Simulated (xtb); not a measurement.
# GFN0-xTB run of C4H9FSi (SMILES FC1CCC[SiH2]1)

Wanted: a geometry optimisation of C4H9FSi. 

Program for the calculation: xtb 6.7.1.

6 further runs of the same task are left out: 6 set aside as unsound or not needed.

### 1 The structure to begin with

The species is C4H9FSi (15 atoms), meant as a singlet with charge 0. SMILES: `FC1CCC[SiH2]1`. All atoms were displaced at random from a relaxed shape. The run starts from this shape.

Bond lengths: F1–C2 1.430 Å, C2–C3 1.490 Å, C3–C4 1.481 Å, C4–C5 1.540 Å, C2–Si6 1.980 Å, C5–Si6 1.997 Å, C2–H7 1.038 Å, C3–H8 1.257 Å, C3–H9 1.084 Å, C4–H10 0.990 Å, C4–H11 1.140 Å, C5–H12 1.057 Å, C5–H13 1.014 Å, Si6–H14 1.513 Å, Si6–H15 1.407 Å. Some angles: F1–C2–C3 106.4°, F1–C2–Si6 104.8°, C3–C2–Si6 102.5°, C2–C3–C4 113.7°, C3–C4–C5 113.1°, C4–C5–Si6 98.4°, C2–Si6–C5 94.6°, F1–C2–H7 105.6°, C3–C2–H7 123.3°, Si6–C2–H7 112.8°.

### 2 A geometry optimisation at GFN0-xTB

Input file input.xyz:

```xyz
15
start
F     -1.39771     1.84792    -0.15175
C     -0.51085     1.11870     0.70098
C     -1.01716    -0.28172     0.73706
C     -0.59484    -1.09828    -0.42376
C      0.91516    -1.00339    -0.71260
Si     1.16271     0.94290    -0.34269
H     -0.39566     1.70494     1.54921
H     -0.41723    -0.65570     1.77647
H     -2.07837    -0.29366     0.95563
H     -1.09133    -0.74369    -1.20336
H     -0.86745    -2.19380    -0.26294
H      1.15344    -1.15753    -1.73110
H      1.45449    -1.53272    -0.03668
H      2.38597     1.16897     0.51776
H      1.13905     1.77264    -1.47836
```

Run with:

```sh
$ xtb input.xyz --gfn0 --chrg 0 --uhf 0 --opt normal > out.txt
```

The log of the run:

```text
* xtb version 6.7.1
[...]
[WARNING] Please study the warnings concerning your input carefully
-1- prog_main_parseArguments: The use of '--gfn0' is discouraged, please use '--gfn 0' next time
########################################################################
[...]
          :  # basis functions                  48          :
[...]
          :  # electrons                        36          :
[...]
 Zeroth order Hamiltonian       ...        0 min,  0.001 sec (  9.362%)
[...]
   *** GEOMETRY OPTIMIZATION CONVERGED AFTER 8 ITERATIONS ***
[...]
         ::                     SUMMARY                     ::
         :::::::::::::::::::::::::::::::::::::::::::::::::::::
         :: total energy             -19.128345386723 Eh    ::
         :: gradient norm              0.000572889563 Eh/a0 ::
         :: HOMO-LUMO gap              5.091434137680 eV    ::
         ::.................................................::
         :: H0 energy                -19.271718438209 Eh    ::
         :: repulsion energy           0.232969856896 Eh    ::
         :: electrostat energy        -0.072263327899 Eh    ::
         :: -> Gsolv                   0.000000000000 Eh    ::
         ::    -> Gsasa                0.000000000000 Eh    ::
         ::    -> Gshift               0.000000000000 Eh    ::
         :: dispersion energy         -0.004546657387 Eh    ::
         :: short-range corr.         -0.012786820125 Eh    ::
         :: add. restraining           0.000000000000 Eh    ::
         :: total charge              -0.000000000000 e     ::
         :::::::::::::::::::::::::::::::::::::::::::::::::::::
[...]
        18        2.0000           -0.4083432             -11.1116 (HOMO)
        19                         -0.2212365              -6.0202 (LUMO)
[...]
     #   Z          covCN         q      C6AA      α(0)
     1   9 F        0.799    -0.237    11.671     3.935
     2   6 C        3.566    -0.044    24.675     7.300
     3   6 C        3.863    -0.160    26.353     7.391
     4   6 C        3.869    -0.081    24.641     7.146
     5   6 C        3.706    -0.429    33.717     8.397
     6  14 Si       3.734     0.509   136.921    21.619
     7   1 H        0.924     0.064     2.152     2.294
     8   1 H        0.924     0.071     2.072     2.251
     9   1 H        0.925     0.098     1.806     2.102
    10   1 H        0.924     0.093     1.852     2.128
    11   1 H        0.924     0.069     2.093     2.262
    12   1 H        0.924     0.129     1.543     1.943
    13   1 H        0.924     0.126     1.565     1.957
    14   1 H        0.924    -0.116     6.165     3.883
[...]
          | TOTAL ENERGY              -19.128345386723 Eh   |
          | GRADIENT NORM               0.000572889563 Eh/α |
          | HOMO-LUMO GAP               5.091434137680 eV   |
           -------------------------------------------------
[...]
```

Standard error:

```text
normal termination of xtb
```

It also wrote xtbopt.xyz:

```text
15
 energy: -19.128345386723 gnorm: 0.000572889563 xtb: 6.7.1
F           -1.35850149576641        1.77298174534292       -0.17890140091847
C           -0.45272390215165        1.12251591648602        0.62131209709457
C           -0.96791566678053       -0.29445480726013        0.83531648984238
C           -0.61232961947301       -1.10365476169105       -0.41093307725469
C            0.87883752420287       -0.88438994568018       -0.69357712549255
Si           1.17835549604869        0.93746092846479       -0.32038976433168
H           -0.42658631627360        1.69422194964774        1.55177541940520
H           -0.46135694414414       -0.72655300242080        1.69887426353864
H           -2.04324807565381       -0.29563768878026        1.01456587554405
H           -1.19872940667488       -0.72881158429790       -1.25105031620984
H           -0.84171365938601       -2.16036534556477       -0.27128496438396
H            1.13710373033743       -1.18339044382964       -1.71041973859374
H            1.47425427697846       -1.48936446845807       -0.00377775678090
H            2.33100160500380        1.16814118731027        0.50834935084619
H            1.20377245373280        1.76688032073106       -1.49598935230520
```

It took 0.15 s on 1 thread of Intel Xeon at 2.70GHz, shared host.

Step by step:

```csv
step,energy from the first frame kept (eV)
0,0.0000
1,-1.0210
2,-1.1935
3,-1.2177
4,-1.2214
5,-1.2223
6,-1.2226
7,-1.2227
```

After the run. Bond lengths: F1–C2 1.373 Å, C2–C3 1.523 Å, C3–C4 1.528 Å, C4–C5 1.533 Å, C2–Si6 1.892 Å, C5–Si6 1.884 Å, C2–H7 1.092 Å, C3–H8 1.090 Å, C3–H9 1.090 Å, C4–H10 1.091 Å, C4–H11 1.090 Å, C5–H12 1.091 Å, C5–H13 1.094 Å, Si6–H14 1.438 Å, Si6–H15 1.439 Å. Some angles: F1–C2–C3 107.4°, F1–C2–Si6 109.0°, C3–C2–Si6 105.7°, C2–C3–C4 107.4°, C3–C4–C5 107.5°, C4–C5–Si6 104.9°, C2–Si6–C5 93.2°, F1–C2–H7 105.3°, C3–C2–H7 112.0°, Si6–C2–H7 117.0°.

### 3 Summary of results

At GFN0-xTB:

| quantity | value |
| --- | --- |
| total energy at the end | -19.12835 Eh |
| dipole moment | 2.38 D |
| HOMO energy | -11.11 eV |
| LUMO energy | -6.02 eV |
| HOMO–LUMO gap | 5.09 eV |
| dispersion energy | -11.94 kJ/mol |
| mean polarisability (D4 model) | 78.2 bohr³ |

At the final geometry: Bond lengths: F1–C2 1.373 Å, C2–C3 1.523 Å, C3–C4 1.528 Å, C4–C5 1.533 Å, C2–Si6 1.892 Å, C5–Si6 1.884 Å, C2–H7 1.092 Å, C3–H8 1.090 Å, C3–H9 1.090 Å, C4–H10 1.091 Å, C4–H11 1.090 Å, C5–H12 1.091 Å, C5–H13 1.094 Å, Si6–H14 1.438 Å, Si6–H15 1.439 Å. Some angles: F1–C2–C3 107.4°, F1–C2–Si6 109.0°, C3–C2–Si6 105.7°, C2–C3–C4 107.4°, C3–C4–C5 107.5°, C4–C5–Si6 104.9°, C2–Si6–C5 93.2°, F1–C2–H7 105.3°, C3–C2–H7 112.0°, Si6–C2–H7 117.0°. The optimisation took 8 steps and changed the energy by -1.223 eV.
